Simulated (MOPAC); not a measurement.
**CH5AlOS (SMILES OC[S][AlH2]): an attempt with MOPAC**

Wanted: a structure relaxation of CH5AlOS.

The results are computed with MOPAC 23.2.5.

3 further runs of the same task are left out: 1 that didn't finish, 2 set aside as unsound or not needed.

## (1) The molecule

The species is CH5AlOS (9 atoms), meant as a singlet with charge 0. SMILES: `OC[S][AlH2]`. Geometry: a rough force-field guess. This is one conformer, not always the lowest. The run starts from this shape.

Bond lengths: O1–C2 1.373 Å, C2–S3 1.798 Å, S3–Al4 2.199 Å, O1–H5 1.055 Å, C2–H6 1.122 Å, C2–H7 1.133 Å, Al4–H8 1.616 Å, Al4–H9 1.653 Å. Some angles: O1–C2–S3 106.7°, C2–S3–Al4 98.1°, O1–C2–H6 113.0°, O1–C2–H7 110.7°, S3–C2–H6 110.7°, S3–C2–H7 107.8°, C2–O1–H5 104.8°, S3–Al4–H8 119.4°, S3–Al4–H9 123.0°, H6–C2–H7 107.9°.

## (2) The job

Contents of run.mop:

```
PM6-ORG GNORM=1 ITRY=98 EPS=1.88 EF CYCLES=30 AUX(PRECISION=6) THREADS=1
CH5AlOS charge 0
OC[S][AlH2]
O     0.000000  0    0.000000  0    0.000000  0   0   0   0
C     1.373100  1    0.000000  0    0.000000  0   1   0   0
S     1.798143  1  106.737730  1    0.000000  0   2   1   0
Al    2.199461  1   98.088910  1  -72.175500  1   3   2   1
H     1.055348  1  104.752070  1  178.597550  1   1   2   3
H     1.121589  1  113.040800  1   56.717300  1   2   1   5
H     1.132824  1  107.863950  1  122.669770  1   2   6   1
H     1.616418  1  119.368680  1   87.939510  1   4   3   2
H     1.653369  1  117.428750  1  174.931230  1   4   8   3
```

Command:

```sh
mopac run.mop
```

run.out:

```text
MOPAC v23.2.5
PM6-ORG CALCULATION RESULTS

 *  PM6-ORG    - The PM6-ORG Hamiltonian to be used
 *  EPS=1.88   - USE COSMO IMPLICIT SOLVATION MODEL
 *  EF         - USE EF ROUTINE FOR MINIMUM SEARCH
 *  THREADS=1  - MULTI-THREADING NOT USED
 *  CYCLES=    - DO A MAXIMUM OF 30 STEPS
 *  GNORM      - EXIT WHEN GRADIENT NORM DROPS BELOW 1.000
 *  ITRY=      - DO A MAXIMUM OF    98 ITERATIONS FOR SCF
 *  AUX        - OUTPUT AUXILIARY INFORMATION
PM6-ORG GNORM=1 ITRY=98 EPS=1.88 EF CYCLES=30 AUX(PRECISION=6) THREADS=1
 CH5AlOS charge 0
 OC[S][AlH2]
  ATOM    CHEMICAL      BOND LENGTH      BOND ANGLE     TWIST ANGLE
 NUMBER    SYMBOL       (ANGSTROMS)      (DEGREES)       (DEGREES)
   (I)                     NA:I           NB:NA:I       NC:NB:NA:I       NA    NB    NC
     1       O          0.00000000       0.0000000       0.0000000        0     0     0
     2       C          1.37310000  *    0.0000000       0.0000000        1     0     0
     3       S          1.79814300  *  106.7377300  *    0.0000000        2     1     0
     4      Al          2.19946100  *   98.0889100  *  -72.1755000  *     3     2     1
     5       H          1.05534800  *  104.7520700  *  178.5975500  *     1     2     3
     6       H          1.12158900  *  113.0408000  *   56.7173000  *     2     1     5
     7       H          1.13282400  *  107.8639500  *  122.6697700  *     2     6     1
     8       H          1.61641800  *  119.3686800  *   87.9395100  *     4     3     2
     9       H          1.65336900  *  117.4287500  *  174.9312300  *     4     8     3

          CARTESIAN COORDINATES

    NO.       ATOM           X           Y           Z

     1         O          0.0000      0.0000      0.0000
     2         C          1.3731      0.0000      0.0000
     3         S          1.8909      1.7220      0.0000
     4        Al          1.3418      2.2103     -2.0731
     5         H         -0.2687     -1.0203     -0.0250
     6         H          1.8121     -0.5451     -0.8764
     7         H          1.7727     -0.4815      0.9443
     8         H         -0.1561      2.7249     -2.3961
     9         H          2.3530      1.9559     -3.3562

          DATA ARE NOT AVAILABLE FOR ELEMENT NO. 13

          Parameters for some elements are missing

           Empirical Formula: C H5 O S Al  =     9 atoms

 *                                                                            *
 *     Error and normal termination messages reported in this calculation     *
 *                                                                            *
 * Parameters for some elements are missing                                   *
 * JOB ENDED NORMALLY                                                         *
 *                                                                            *

 TOTAL JOB TIME:             0.00 SECONDS

 == MOPAC DONE ==
```

It took 0.02 s on 1 thread of Arm Neoverse N1, shared host.

## (3) Reading the log

The input was rejected.

The fault: no parameters.
